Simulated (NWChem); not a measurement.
Atomisation of trans-1,3,3,3-tetrafluoropropene (C$_{3}$H$_{2}$F$_{4}$)

SMILES: C(=C\F)/C(F)(F)F
```xyz
9

F      2.8524    -0.0341     0.0689
C      1.5885     0.3134    -0.1395
C      0.5726    -0.4514     0.2534
C     -0.8496    -0.0612     0.0178
F     -1.4880    -0.9738    -0.7367
F     -1.5289     0.0290     1.1753
F     -0.9570     1.1260    -0.6075
H      1.4831     1.2718    -0.6555
H      0.7415    -1.4009     0.7659
```
Charge 0, spin multiplicity 1.

All runs are NWChem calculations. All single points use one geometry, from B3LYP/def2-SVP, a minimum by its harmonic frequencies.

Basis set: def2-SVP. The atomisation energy is electronic alone: no zero-point, thermal, spin-orbit or counterpoise terms. No value is extrapolated to the basis-set limit. Free atoms are single determinants with multiplicities F 2, C 3, H 2. Correlated methods freeze the same cores in atoms and molecule, 7 orbitals in all.

```json
[
 {"method": "CAM-B3LYP", "atomisation energy (kcal/mol)": "937.3", "relative cost": "20"},
 {"method": "B3LYP", "atomisation energy (kcal/mol)": "923.2", "relative cost": "under 3"},
 {"method": "LDA (SVWN5)", "atomisation energy (kcal/mol)": "1128.5", "relative cost": "under 3"},
 {"method": "PBE", "atomisation energy (kcal/mol)": "977.4", "relative cost": "under 3"},
 {"method": "BP86", "atomisation energy (kcal/mol)": "968.1", "relative cost": "under 3"},
 {"method": "TPSS", "atomisation energy (kcal/mol)": "933.9", "relative cost": "4"},
 {"method": "HF", "atomisation energy (kcal/mol)": "643.8", "relative cost": "1"},
 {"method": "MP2", "atomisation energy (kcal/mol)": "903.8", "relative cost": "under 3"},
 {"method": "PBE0", "atomisation energy (kcal/mol)": "936.8", "relative cost": "under 3"}
]
```

The values span 484.7 kcal/mol, from HF (lowest) to LDA (SVWN5) (highest). Costs are rough ratios of processor time within this set of runs, SCF included, with HF as 1. Costs are the molecule's.

B3LYP has NWChem's definition, with VWN1-RPA local correlation. GW and range-separated runs recompute their integrals, the others keep them in memory, which bears on the times. No SCF solution was tested for a lower state. Open-shell Hartree-Fock references start from PBE0 orbitals; any time given for them includes that run.
